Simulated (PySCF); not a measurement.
# C6H6F3N: a tour of settings, part 2 of 2

PySCF 2.14.0. Atoms count from 0.

## 5. Spin-spin couplings: PBE0/pcSseg-1

Job settings and geometry (Å):

```
{"job": {"kind": "j", "xc": "PBE0", "basis": "pcSseg-1", "scf": {"conv": 1e-08}}, "charge": 0, "multiplicity": 1}
C     -2.473478    -0.511797     0.052318
N     -1.125045    -0.020945    -0.013035
C     -0.762326     1.286897    -0.060600
C      0.602234     1.371790    -0.063604
C      1.081824     0.044434    -0.009679
C      2.502430    -0.372088    -0.003289
F      2.658119    -1.672391     0.303577
F      3.245386     0.318372     0.882302
F      3.109836    -0.199596    -1.197921
C     -0.014035    -0.787626     0.021076
H     -2.765264    -0.708007     1.087755
H     -2.562146    -1.438082    -0.515043
H     -3.152543     0.229144    -0.366916
H     -1.496774     2.066614    -0.093970
H      1.199314     2.259905    -0.097077
H     -0.055132    -1.857681     0.062695
```

Method: PBE0/pcSseg-1 indirect spin-spin coupling, non-relativistic, gas phase.

What it wrote:

```text
final grid: 145288 points
cycle   1  E = -585.7142518722  dE =  1.966e+00  |g| = 9.157e-01  |ddm| = 3.826e+00
cycle   2  E = -585.5842891415  dE =  1.300e-01  |g| = 1.323e+00  |ddm| = 1.310e+00
cycle   3  E = -585.8633621776  dE = -2.791e-01  |g| = 6.794e-02  |ddm| = 7.677e-01
cycle   4  E = -585.8639858527  dE = -6.237e-04  |g| = 4.478e-02  |ddm| = 1.011e-01
cycle   5  E = -585.8644242568  dE = -4.384e-04  |g| = 1.059e-02  |ddm| = 4.999e-02
cycle   6  E = -585.8644458919  dE = -2.164e-05  |g| = 4.107e-03  |ddm| = 1.209e-02
cycle   7  E = -585.8644493470  dE = -3.455e-06  |g| = 8.405e-04  |ddm| = 3.681e-03
cycle   8  E = -585.8644495027  dE = -1.557e-07  |g| = 3.086e-04  |ddm| = 9.690e-04
cycle   9  E = -585.8644495235  dE = -2.072e-08  |g| = 1.080e-04  |ddm| = 3.597e-04
cycle  10  E = -585.8644495261  dE = -2.652e-09  |g| = 2.261e-05  |ddm| = 9.750e-05
converged SCF energy = -585.8644495261

Indirect spin-spin couplings (Hz)
  i      j    bonds     total        FC       PSO       DSO        SD
  0 C    7 F    5      0.222     0.160     0.216    -0.201     0.047
  0 C    8 F    5     -0.366    -0.381     0.172    -0.184     0.027
  0 C   10 H    1    146.324   144.823     0.780     0.720         -
  0 C   11 H    1    145.710   144.215     0.766     0.729         -
  0 C   12 H    1    144.656   143.157     0.769     0.730         -
  0 C   13 H    3      2.221     2.256     0.000    -0.035         -
  0 C   14 H    4      0.610     0.680     0.320    -0.391         -
  0 C   15 H    3      2.207     2.235    -0.023    -0.005         -
  1 N    6 F    4      0.507     0.290     0.104     0.062     0.052
  1 N    7 F    4     -1.468    -1.469    -0.302     0.083     0.220
  1 N    8 F    4     -1.153    -1.422    -0.083     0.072     0.280
  1 N   10 H    2      1.805     1.908    -0.109     0.007         -
  1 N   11 H    2      1.557     1.670    -0.117     0.004         -
  1 N   12 H    2      1.569     1.694    -0.127     0.002         -
  1 N   13 H    2     -2.094    -2.628     0.442     0.093         -
  1 N   14 H    3     -4.482    -4.544    -0.141     0.203         -
  1 N   15 H    2     -1.811    -2.365     0.470     0.084         -
  2 C    6 F    4      1.343     1.157     0.353    -0.260     0.093
  2 C    7 F    4     -1.341    -1.249    -0.048    -0.174     0.130
  2 C    8 F    4     -1.254    -1.134    -0.055    -0.179     0.113
  2 C   10 H    3      1.009     1.140     0.108    -0.239         -
  2 C   11 H    3      4.757     4.905     0.316    -0.465         -
  2 C   12 H    3      2.997     3.121    -0.238     0.113         -
  2 C   13 H    1    173.449   171.927     0.446     1.076         -
  2 C   14 H    2      3.044     4.252    -0.860    -0.348         -
  2 C   15 H    3      4.820     5.019     0.407    -0.607         -
  3 C    6 F    3      9.265     6.169     2.178    -0.285     1.203
  3 C    7 F    3     -0.188     0.873    -0.955     0.132    -0.236
  3 C    8 F    3      0.896     1.513    -0.255     0.040    -0.402
  3 C   13 H    2      1.961     3.078    -0.703    -0.414         -
  3 C   14 H    1    166.961   165.477     0.430     1.054         -
  3 C   15 H    3      5.006     5.247     0.294    -0.535         -
  4 C    6 F    2     34.947    37.437    -3.317     0.198     0.629
  4 C    7 F    2     37.355    38.377    -2.606     0.206     1.377
  4 C    8 F    2     33.004    33.858    -2.577     0.207     1.515
  4 C   10 H    4      0.200     0.262     0.159    -0.221         -
  4 C   12 H    4      0.339     0.449     0.195    -0.304         -
  4 C   13 H    3      7.244     7.442     0.274    -0.472         -
  4 C   14 H    2     -1.239    -0.369    -0.718    -0.151         -
  4 C   15 H    2      0.689     1.754    -0.860    -0.206         -
  5 C    6 F    1   -257.294  -235.623   -32.081     1.482     8.927
  5 C    7 F    1   -260.861  -237.508   -33.383     1.474     8.556
  5 C    8 F    1   -262.653  -240.117   -32.749     1.470     8.742
  5 C   10 H    5     -0.270    -0.266     0.106    -0.110         -
  5 C   12 H    5      0.238     0.251     0.160    -0.173         -
  5 C   13 H    4      0.842     0.833     0.253    -0.243         -
  5 C   14 H    3      1.483     1.431    -0.167     0.219         -
  5 C   15 H    3      0.894     0.878    -0.159     0.175         -
  6 F    7 F    2    153.102   115.838   -14.217    -0.179    51.659
  6 F    8 F    2    149.981   125.347   -26.399    -0.159    51.192
  6 F    9 C    3      0.497     1.331    -1.343     0.243     0.266
  6 F   13 H    5      1.877     1.972     1.041    -1.180     0.044
  6 F   14 H    4     -1.011    -0.781     1.068    -1.349     0.051
  6 F   15 H    4      0.695     0.720    -1.222     1.266    -0.069
  7 F    8 F    2    144.885   136.968   -42.908    -0.159    50.984
  7 F    9 C    3      8.938     8.099     2.211    -0.198    -1.175
  7 F   10 H    6      1.243     1.281     0.465    -0.524     0.021
  7 F   11 H    6      0.577     0.600     0.678    -0.757     0.056
  7 F   14 H    4     -0.471    -0.408    -0.734     0.754    -0.083
  7 F   15 H    4     -2.003    -1.716     1.219    -1.065    -0.441
  8 F    9 C    3      6.593     6.874     1.289    -0.101    -1.470
  8 F   10 H    6      1.499     1.498     0.701    -0.778     0.077
  8 F   11 H    6      0.529     0.551     0.421    -0.449     0.007
  8 F   12 H    6      0.509     0.516     0.610    -0.657     0.039
  8 F   14 H    4     -0.849    -0.851    -0.007     0.196    -0.188
  8 F   15 H    4     -2.678    -2.407     1.016    -0.635    -0.652
  9 C   10 H    3      0.936     1.065     0.004    -0.133         -
  9 C   11 H    3      2.311     2.448    -0.235     0.099         -
  9 C   12 H    3      5.881     6.029     0.335    -0.483         -
  9 C   13 H    3      3.882     4.103     0.390    -0.612         -
  9 C   14 H    3      4.494     4.679     0.334    -0.518         -
  9 C   15 H    1    177.289   175.847     0.231     1.212         -
 10 H   11 H    2    -13.483   -13.312     2.354    -2.525         -
 10 H   12 H    2    -13.748   -13.564     2.353    -2.537         -
 10 H   13 H    4     -0.589    -0.441     0.505    -0.653         -
 10 H   14 H    5     -0.477    -0.265     1.035    -1.247         -
 10 H   15 H    4     -0.574    -0.511     0.098    -0.161         -
 11 H   12 H    2    -14.533   -14.310     2.344    -2.566         -
 11 H   13 H    4     -0.585    -0.316     1.328    -1.597         -
 12 H   14 H    5     -0.237    -0.060     0.904    -1.081         -
 12 H   15 H    4     -0.478    -0.217     1.407    -1.669         -
 13 H   14 H    3      2.678     2.956     0.654    -0.933         -
 13 H   15 H    4      1.844     2.199     1.918    -2.274         -
 14 H   15 H    4      0.844     1.213     1.795    -2.164         -
```

It took 84 s on 1 thread of Arm Neoverse N1, shared host; peak memory 0.99 GiB.

The basis is not made for couplings: without tight functions at the nuclei these values are rough.

A choice of the couplings up to four bonds, sorted by the number of bonds, with means over like pairs; isotopes 13C, 19F, 1H, 15N:

```tsv
pair	bonds	J (Hz)	Fermi contact (Hz)	dihedral (°)
C5–F6	1	-260.3	-237.7	–
C9–H15	1	177.3	175.8	–
C2–H13	1	173.4	171.9	–
C3–H14	1	167.0	165.5	–
C0–H10	1	145.6	144.1	–
F6–F7	2	149.3	126.1	–
C4–F6	2	35.1	36.6	–
H10–H11	2	-13.9	-13.7	–
C2–H14	2	3.0	4.3	–
N1–H13	2	-2.1	-2.6	–
C3–H13	2	2.0	3.1	–
N1–H15	2	-1.8	-2.4	–
N1–H10	2	1.6	1.8	–
C4–H14	2	-1.2	-0.4	–
C4–H13	3	7.2	7.4	-180
F6–C9	3	5.3	5.4	–
C3–H15	3	5.0	5.2	180
C2–H15	3	4.8	5.0	180
C9–H14	3	4.5	4.7	180
N1–H14	3	-4.5	-4.5	180
C9–H13	3	3.9	4.1	180
C3–F6	3	3.3	2.9	–
C9–H10	3	3.0	3.2	–
H13–H15	4	1.8	2.2	–
F6–H15	4	-1.3	-1.1	–
```

The spin-dipole term was solved for some atoms only; pairs without it lack that part.

The response was solved for the nuclei of F, H alone, so couplings that need other nuclei can be missing.

Quadrupole couplings from the field gradients of the same density:

```tsv
atom	isotope	eQq/h (MHz)	η
N1	14N	-2.919	0.25
```

Joined with the shifts from before (PBE0/pcSseg-1, scaled to CDCl3), the couplings predict the line list below for 400 MHz.

1H NMR δ 6.66 (dq, J = 1.8, 1.3 Hz, 1H), 6.38 (d, J = 2.7 Hz, 1H), 6.29 (dd, J = 2.7, 1.8 Hz, 1H), 3.65 (s, 3H).

## 6. Excited states and response: PBE0/pcSseg-1

Settings changed since step 5:

```diff
@@ -1,2 +1,2 @@
-{"job": {"kind": "j", "xc": "PBE0", "basis": "pcSseg-1", "scf": {"conv": 1e-08}}, "charge": 0, "multiplicity": 1}
+{"job": {"kind": "uv", "xc": "PBE0", "basis": "pcSseg-1", "nstates": 3, "ntriplets": 5, "tda": false}, "charge": 0, "multiplicity": 1}
 C     -2.473478    -0.511797     0.052318
```

Method: TDDFT PBE0/pcSseg-1, vertical, gas phase, core orbitals frozen in the response.

What it wrote:

```text
coarse grid: 14560 points
cycle   1  E = -585.6382640492  dE =  1.962e+00  |g| = 9.143e-01  |ddm| = 3.827e+00
cycle   2  E = -585.5092152838  dE =  1.290e-01  |g| = 1.319e+00  |ddm| = 1.305e+00
cycle   3  E = -585.7872884298  dE = -2.781e-01  |g| = 6.853e-02  |ddm| = 7.636e-01
cycle   4  E = -585.7879197607  dE = -6.313e-04  |g| = 4.530e-02  |ddm| = 1.013e-01
cycle   5  E = -585.7883676789  dE = -4.479e-04  |g| = 1.084e-02  |ddm| = 5.037e-02
cycle   6  E = -585.7883904575  dE = -2.278e-05  |g| = 4.183e-03  |ddm| = 1.230e-02
cycle   7  E = -585.7883940288  dE = -3.571e-06  |g| = 8.609e-04  |ddm| = 3.708e-03
final grid: 145288 points
cycle   8  E = -585.8644331596  dE = -5.716e-05  |g| = 8.496e-03  |ddm| = 4.228e-02
cycle   9  E = -585.8644264222  dE =  6.737e-06  |g| = 1.085e-02  |ddm| = 1.698e-02
cycle  10  E = -585.8644492921  dE = -2.287e-05  |g| = 1.093e-03  |ddm| = 8.770e-03
cycle  11  E = -585.8644495097  dE = -2.177e-07  |g| = 2.730e-04  |ddm| = 9.214e-04
cycle  12  E = -585.8644495232  dE = -1.351e-08  |g| = 1.114e-04  |ddm| = 3.164e-04
cycle  13  E = -585.8644495259  dE = -2.674e-09  |g| = 3.660e-05  |ddm| = 1.304e-04
cycle  14  E = -585.8644495262  dE = -2.765e-10  |g| = 1.127e-05  |ddm| = 3.264e-05
converged SCF energy = -585.8644495262

Static polarisability (au): isotropic 66.949, principal 42.132 71.294 87.419

Singlet excitations
state   eV       nm        f      main configurations
  1   6.3687    194.7   0.05940   H->L 0.72, H-1->L 0.13, H->L+2 0.08
  2   6.6246    187.2   0.04527   H-1->L 0.44, H->L 0.21, H->L+2 0.20
  3   6.8067    182.2   0.00281   H->L+1 0.74, H->L+2 0.22

Triplet excitations (Tamm-Dancoff, eV): 4.4714 5.3027 5.5949 6.2836 6.7201
```

Run time: 58 s. Hardware: 1 thread of Arm Neoverse N1, shared host; peak memory 0.94 GiB.

In short: HOMO -6.75 eV, LUMO 0.36 eV; lowest singlet 6.37 eV.

## 7. Comparing the runs: electronic excitations

Excitations and ground-state properties, with basis size and wall time:

```tsv
run	lowest singlet (eV)	brightest (eV)	f	gap (eV)	α (Å³)	μ (D)	functions	time
PBE0/def2-SVPD	6.16	6.27	0.061	7.03	11.57	5.26	257	93 s
PBE0/pcSseg-1	6.37	6.37	0.059	7.11	9.92	5.29	200	58 s
```

## 8. Summary of results

What follows sums up all 2 parts.

```
                                                                 quantity                                            value
                                   13C shifts against TMS (PBE0/pcSseg-1)      133.3, 125.9, 124.6, 123.7, 113.9, 37.1 ppm
   1H shifts against TMS (PBE0/pcSseg-1, means over atoms taken as alike)                       6.95, 6.65, 6.56, 3.76 ppm
                                   15N shifts against NH3 (PBE0/pcSseg-1)                                        175.0 ppm
19F shifts against CFCl3 (PBE0/pcSseg-1, means over atoms taken as alike)                                        -73.8 ppm
                                          lowest singlet (PBE0/def2-SVPD)                      6.16 eV (201 nm), f = 0.001
                                 brightest single state of those computed                      state 2, 6.27 eV, f = 0.061
                                                           lowest triplet                                          4.43 eV
                            largest coupling of the table (PBE0/pcSseg-1)                         1J(C,F) C5–F6, -260.3 Hz
                                              range of the lowest singlet                                  6.16 to 6.37 eV
                                            property runs in this session  5, of which 0 failed and 1 gave unsound results
```

**Reading.** Single values in the summary come from the first run of each kind that ended normally (PBE0/pcSseg-1; PBE0/def2-SVPD; PBE0/pcSseg-1), which need not be the best level. At PBE0/pcSseg-1: The widest tensor belongs to N1: span 193 ppm, with a paramagnetic part of -241 ppm. NICS(1)zz of -28 ppm above the planar ring from N1 marks a diatropic (aromatic) ring current. The lowest singlet, at 6.16 eV, is HOMO→LUMO+1 0.96 and is weak; of the 6 states computed, the strongest absorption comes from state 2 at 6.27 eV. The lowest triplet lies 1.73 eV below the lowest singlet (triplets in Tamm-Dancoff, singlets in full TDDFT). Of the pairs tabulated at PBE0/pcSseg-1, C5–F6 (mean over like pairs) couples most strongly (-260.3 Hz; Fermi contact -237.7 Hz). Density functionals describe couplings to fluorine poorly, F–F couplings above all, so those rows are rough. The lowest singlet runs from 6.16 eV (PBE0/def2-SVPD) to 6.37 eV (PBE0/pcSseg-1), while the orbital gap spans 7.03 to 7.11 eV. The lowest state need not be the same one in every run. The runs solved for a few states only, so the brightest column depends on that window. Couplings from bases without tight functions are rough.
